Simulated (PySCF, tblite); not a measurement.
# C₂HCaO₅+, an ion with solvent molecules: infrared bands, NMR shifts, interaction energy and electronic excitations, part 3 of 3

tblite 0.8.0 and PySCF 2.14.0. Atoms count from 0, parts from 1. The steps go on from the part before.

### 8 Counterpoise and decomposition: M06-2X-D3(0)/def2-SVP

Job settings and geometry (Å):

```
{"job": {"kind": "inter", "xc": "M06-2X", "basis": "def2-SVP", "disp": "d3zero", "scf": {"guess": "atom"}}, "charge": 1, "multiplicity": 1, "parts": [{"atoms": "0-2", "charge": 1, "multiplicity": 1}, {"atoms": "3-5", "charge": 0, "multiplicity": 1}, {"atoms": "6-8", "charge": 0, "multiplicity": 1}]}
Ca     0.695792    -0.028564    -0.611680
O     -0.915845    -0.158974     0.425888
H     -1.725337    -0.223650     0.937388
O      2.612477    -0.714235     0.649239
C      3.322785    -1.076862     1.513471
O      4.019765    -1.427292     2.348113
O      0.532484     1.110988    -2.719990
C      0.204267     1.734812    -3.661213
O     -0.107497     2.340627    -4.578303
```

Method: M06-2X-D3(0)/def2-SVP interaction energy, counterpoise and uncorrected, gas phase.

The log of the run:

```text
part 1, own basis, geometry of the cluster
final grid: 29656 points
cycle   1  E = -752.8557923563  dE =  3.657e-01  |g| = 9.797e-01  |ddm| = 2.447e+00
cycle   2  E = -752.2742835251  dE =  5.815e-01  |g| = 1.902e+00  |ddm| = 1.825e+00
cycle   3  E = -753.0579459631  dE = -7.837e-01  |g| = 8.422e-02  |ddm| = 1.269e+00
cycle   4  E = -753.0600345413  dE = -2.089e-03  |g| = 1.599e-02  |ddm| = 9.933e-02
cycle   5  E = -753.0600887710  dE = -5.423e-05  |g| = 2.075e-03  |ddm| = 1.320e-02
cycle   6  E = -753.0600898262  dE = -1.055e-06  |g| = 4.262e-04  |ddm| = 2.544e-03
cycle   7  E = -753.0600898905  dE = -6.431e-08  |g| = 1.077e-04  |ddm| = 6.272e-04
cycle   8  E = -753.0600898951  dE = -4.501e-09  |g| = 1.999e-05  |ddm| = 1.447e-04
cycle   9  E = -753.0600898953  dE = -2.373e-10  |g| = 1.892e-06  |ddm| = 4.246e-05
converged SCF energy = -753.0600898953

part 2, own basis, geometry of the cluster
final grid: 33624 points
cycle   1  E = -188.2676224932  dE =  7.563e-01  |g| = 7.516e-01  |ddm| = 2.249e+00
cycle   2  E = -188.2040034748  dE =  6.362e-02  |g| = 9.781e-01  |ddm| = 9.583e-01
cycle   3  E = -188.3689704003  dE = -1.650e-01  |g| = 3.515e-02  |ddm| = 5.723e-01
cycle   4  E = -188.3691490617  dE = -1.787e-04  |g| = 2.761e-02  |ddm| = 4.138e-02
cycle   5  E = -188.3692736836  dE = -1.246e-04  |g| = 1.112e-02  |ddm| = 2.146e-02
cycle   6  E = -188.3692979733  dE = -2.429e-05  |g| = 1.398e-03  |ddm| = 8.794e-03
cycle   7  E = -188.3692984316  dE = -4.582e-07  |g| = 1.324e-04  |ddm| = 1.332e-03
cycle   8  E = -188.3692984386  dE = -6.981e-09  |g| = 1.347e-05  |ddm| = 2.151e-04
cycle   9  E = -188.3692984386  dE = -5.065e-11  |g| = 2.263e-06  |ddm| = 1.707e-05
converged SCF energy = -188.3692984386

part 3, own basis, geometry of the cluster
final grid: 33624 points
cycle   1  E = -188.2676409099  dE =  7.564e-01  |g| = 7.516e-01  |ddm| = 2.249e+00
cycle   2  E = -188.2040324189  dE =  6.361e-02  |g| = 9.781e-01  |ddm| = 9.583e-01
cycle   3  E = -188.3689927828  dE = -1.650e-01  |g| = 3.513e-02  |ddm| = 5.723e-01
cycle   4  E = -188.3691716613  dE = -1.789e-04  |g| = 2.757e-02  |ddm| = 4.135e-02
cycle   5  E = -188.3692957809  dE = -1.241e-04  |g| = 1.113e-02  |ddm| = 2.144e-02
cycle   6  E = -188.3693201100  dE = -2.433e-05  |g| = 1.398e-03  |ddm| = 8.795e-03
cycle   7  E = -188.3693205681  dE = -4.581e-07  |g| = 1.323e-04  |ddm| = 1.332e-03
cycle   8  E = -188.3693205751  dE = -6.978e-09  |g| = 1.349e-05  |ddm| = 2.151e-04
cycle   9  E = -188.3693205752  dE = -5.102e-11  |g| = 2.261e-06  |ddm| = 1.707e-05
converged SCF energy = -188.3693205752

part 1, own basis, relaxed alone
final grid: 29656 points
cycle   1  E = -752.8559336566  dE =  3.809e-01  |g| = 9.837e-01  |ddm| = 2.457e+00
cycle   2  E = -752.3251426225  dE =  5.308e-01  |g| = 1.849e+00  |ddm| = 1.789e+00
cycle   3  E = -753.0582383319  dE = -7.331e-01  |g| = 8.236e-02  |ddm| = 1.229e+00
cycle   4  E = -753.0601716035  dE = -1.933e-03  |g| = 1.546e-02  |ddm| = 9.412e-02
cycle   5  E = -753.0602224294  dE = -5.083e-05  |g| = 1.975e-03  |ddm| = 1.300e-02
cycle   6  E = -753.0602233808  dE = -9.514e-07  |g| = 4.231e-04  |ddm| = 2.444e-03
cycle   7  E = -753.0602234440  dE = -6.322e-08  |g| = 1.048e-04  |ddm| = 6.193e-04
cycle   8  E = -753.0602234483  dE = -4.300e-09  |g| = 1.861e-05  |ddm| = 1.408e-04
cycle   9  E = -753.0602234485  dE = -2.207e-10  |g| = 1.686e-06  |ddm| = 3.972e-05
converged SCF energy = -753.0602234485

part 2, own basis, relaxed alone
final grid: 33624 points
cycle   1  E = -188.2687058193  dE =  7.538e-01  |g| = 7.514e-01  |ddm| = 2.248e+00
cycle   2  E = -188.2053134196  dE =  6.339e-02  |g| = 9.775e-01  |ddm| = 9.567e-01
cycle   3  E = -188.3700716743  dE = -1.648e-01  |g| = 2.801e-02  |ddm| = 5.707e-01
cycle   4  E = -188.3702873116  dE = -2.156e-04  |g| = 1.063e-02  |ddm| = 3.288e-02
cycle   5  E = -188.3703132829  dE = -2.597e-05  |g| = 2.108e-03  |ddm| = 1.269e-02
cycle   6  E = -188.3703143490  dE = -1.066e-06  |g| = 2.152e-04  |ddm| = 2.259e-03
cycle   7  E = -188.3703143665  dE = -1.749e-08  |g| = 2.334e-05  |ddm| = 3.355e-04
cycle   8  E = -188.3703143665  dE = -3.490e-11  |g| = 2.342e-05  |ddm| = 3.229e-05
converged SCF energy = -188.3703143665

part 3, own basis, relaxed alone: E = -188.3703143665 (as before)

cluster
final grid: 96904 points
cycle   1  E = -1129.4673929671  dE =  2.081e+00  |g| = 1.429e+00  |ddm| = 4.020e+00
cycle   2  E = -1128.8958522263  dE =  5.715e-01  |g| = 2.220e+00  |ddm| = 2.216e+00
cycle   3  E = -1129.8518596158  dE = -9.560e-01  |g| = 2.680e-01  |ddm| = 1.464e+00
cycle   4  E = -1129.8638958380  dE = -1.204e-02  |g| = 1.122e-01  |ddm| = 2.270e-01
cycle   5  E = -1129.8660640194  dE = -2.168e-03  |g| = 3.054e-02  |ddm| = 7.518e-02
cycle   6  E = -1129.8662113091  dE = -1.473e-04  |g| = 1.354e-02  |ddm| = 2.426e-02
cycle   7  E = -1129.8662450686  dE = -3.376e-05  |g| = 1.306e-03  |ddm| = 9.275e-03
cycle   8  E = -1129.8662455682  dE = -4.995e-07  |g| = 2.898e-04  |ddm| = 1.471e-03
cycle   9  E = -1129.8662455919  dE = -2.372e-08  |g| = 6.876e-05  |ddm| = 4.170e-04
cycle  10  E = -1129.8662455931  dE = -1.259e-09  |g| = 1.352e-05  |ddm| = 7.377e-05
cycle  11  E = -1129.8662455932  dE = -3.979e-11  |g| = 1.128e-05  |ddm| = 1.877e-05
converged SCF energy = -1129.8662455932

part 1 in the basis of the cluster
final grid: 96904 points
cycle   1  E = -753.0608229125  dE = -7.300e-04  |g| = 2.397e-03  |ddm| = 1.063e-01
cycle   2  E = -753.0608253912  dE = -2.479e-06  |g| = 1.267e-03  |ddm| = 6.142e-03
cycle   3  E = -753.0608255375  dE = -1.463e-07  |g| = 1.001e-03  |ddm| = 1.495e-03
cycle   4  E = -753.0608257392  dE = -2.017e-07  |g| = 4.584e-05  |ddm| = 6.626e-04
cycle   5  E = -753.0608257408  dE = -1.519e-09  |g| = 1.585e-05  |ddm| = 9.463e-05
cycle   6  E = -753.0608257410  dE = -2.008e-10  |g| = 2.357e-06  |ddm| = 3.876e-05
converged SCF energy = -753.0608257410

part 2 in the basis of the cluster
final grid: 96904 points
cycle   1  E = -188.3720574804  dE = -2.746e-03  |g| = 1.189e-02  |ddm| = 2.336e-01
cycle   2  E = -188.3720909996  dE = -3.352e-05  |g| = 1.164e-02  |ddm| = 2.482e-02
cycle   3  E = -188.3721127043  dE = -2.170e-05  |g| = 4.471e-03  |ddm| = 9.245e-03
cycle   4  E = -188.3721164338  dE = -3.730e-06  |g| = 1.296e-03  |ddm| = 3.307e-03
cycle   5  E = -188.3721167161  dE = -2.823e-07  |g| = 2.713e-04  |ddm| = 8.527e-04
cycle   6  E = -188.3721167309  dE = -1.481e-08  |g| = 3.468e-05  |ddm| = 2.168e-04
cycle   7  E = -188.3721167313  dE = -3.662e-10  |g| = 6.378e-06  |ddm| = 4.528e-05
converged SCF energy = -188.3721167313

part 3 in the basis of the cluster
final grid: 96904 points
cycle   1  E = -188.3720568779  dE = -2.741e-03  |g| = 1.201e-02  |ddm| = 2.328e-01
cycle   2  E = -188.3720891266  dE = -3.225e-05  |g| = 1.192e-02  |ddm| = 2.472e-02
cycle   3  E = -188.3721120886  dE = -2.296e-05  |g| = 4.436e-03  |ddm| = 9.371e-03
cycle   4  E = -188.3721157525  dE = -3.664e-06  |g| = 1.316e-03  |ddm| = 3.288e-03
cycle   5  E = -188.3721160433  dE = -2.908e-07  |g| = 2.796e-04  |ddm| = 8.675e-04
cycle   6  E = -188.3721160591  dE = -1.574e-08  |g| = 3.498e-05  |ddm| = 2.227e-04
cycle   7  E = -188.3721160594  dE = -3.742e-10  |g| = 6.198e-06  |ddm| = 4.593e-05
converged SCF energy = -188.3721160594

Interaction energy (kcal/mol)
  counterpoise      -38.496
  uncorrected       -42.474
  dispersion part    -0.101
  deformation         1.345
  binding           -37.151

Decomposition of the uncorrected value (kcal/mol)
  electrostatic     -27.317
  Pauli              11.966
  orbital           -27.023
  dispersion         -0.101

Charge of each part in the cluster: 0.956 0.022 0.022
```

Run time: 26 s. Hardware: 1 thread of Arm Neoverse V1, shared host; peak memory 0.57 GiB.

In short: -38.50 kcal/mol with counterpoise, basis-set superposition error 3.98.

### 9 TDDFT and polarisability: BHandHLYP/6-311G-star

Job settings and geometry (Å):

```
{"job": {"kind": "uv", "xc": "BHandHLYP", "basis": "6-311G-star", "nstates": 6, "ntriplets": 2, "tda": false, "scf": {"max_cycle": 56}}, "charge": 1, "multiplicity": 1, "parts": [{"atoms": "0-2", "charge": 1, "multiplicity": 1}, {"atoms": "3-5", "charge": 0, "multiplicity": 1}, {"atoms": "6-8", "charge": 0, "multiplicity": 1}]}
Ca     0.695792    -0.028564    -0.611680
O     -0.915845    -0.158974     0.425888
H     -1.725337    -0.223650     0.937388
O      2.612477    -0.714235     0.649239
C      3.322785    -1.076862     1.513471
O      4.019765    -1.427292     2.348113
O      0.532484     1.110988    -2.719990
C      0.204267     1.734812    -3.661213
O     -0.107497     2.340627    -4.578303
```

Level: BHandHLYP/6-311G-star.

The log of the run:

```text
KeyError: 'Basis set 6-311G-star does not exist'
```

Hardware: 1 thread of Arm Neoverse V1, shared host.

Diagnosis: The input was refused with the message shown. Cure: check the setting that the message names.

### 10 Comparing the runs

Energies in kcal/mol, with wall time:

```tsv
run	counterpoise	BSSE	electrostatic	Pauli	orbital	dispersion	time
PBE0-D3(BJ)/def2-SVPD	-33.76	1.70	-25.67	17.13	-25.60	-1.32	51 s
M06-2X-D3(0)/def2-SVP	-38.50	3.98	-27.32	11.97	-27.02	-0.10	26 s
```

### 11 Results

What follows sums up all 3 parts.

| quantity | value |
| --- | --- |
| binding energy (GFN2-xTB) | -60.09 kcal/mol (rough: tight binding is poor for bare ions) |
| strongest single infrared mode (GFN2-xTB) | 2540 cm⁻¹ |
| point group | C1 |
| rotational constants (main isotopes) | 3.12, 0.48, 0.42 GHz |
| ¹³C shifts against TMS (PBE0/pcSseg-1) | 129.4, 129.2 ppm |
| ¹H shifts against TMS (PBE0/pcSseg-1) | 0.84 ppm |
| ¹⁷O shifts against H2O (PBE0/pcSseg-1) | 181.5, 158.5, 158.3, 95.3, 94.5 ppm |
| shieldings of Ca (PBE0/pcSseg-1) | Ca0 1204.6 ppm |
| largest proton shift on binding | H2, -0.54 ppm |
| interaction energy, counterpoise (PBE0-D3(BJ)/def2-SVPD) | -33.76 kcal/mol |
| superposition error | 1.70 kcal/mol |
| binding energy (with deformation) | -32.34 kcal/mol |
| ΔG of binding, 298 K, 1 atm (xTB thermal terms) | -13.9 kcal/mol |
| strongest single infrared mode (PBE0-D3(BJ)/def2-SVP) | 2533 cm⁻¹ |
| range of the interaction energy over the runs of this table | -38.50 to -33.76 kcal/mol |
| runs | 8, of which 1 failed and 0 ended on unsound input |

**Reading.** At its xTB geometry the search ends with the contact Ca0···O6 (bond, 2.19 Å); 3 starts can't prove it the lowest minimum. Further contacts there: Ca0···O3 (bond, 2.28 Å). A later relaxation moves these distances. No mode is imaginary at GFN2-xTB; the softest lies at 18 cm⁻¹. The optimisation took 30 steps and gained 0.575 eV; among the close pairs (by a distance rule), Ca0–C7 changed most, from 2.984 to 3.557 Å. At PBE0/pcSseg-1: The largest span, 392 ppm, is at O1, where the paramagnetic term is -242 ppm. On binding (GIAO PBE0/pcSseg-1 NMR shielding, non-relativistic, gas phase), H2 moves most among the protons, 0.54 ppm upfield. With harmonic xTB thermal terms the free energy of binding in the gas phase is about -13.9 kcal/mol; soft modes make that rough. Tight binding gave -60.09 kcal/mol, far from this level. At PBE0-D3(BJ)/def2-SVP the lowest mode is imaginary (20i cm⁻¹), so the geometry is not a minimum there. The interaction energy runs from -38.50 (M06-2X-D3(0)/def2-SVP) to -33.76 kcal/mol (PBE0-D3(BJ)/def2-SVPD).
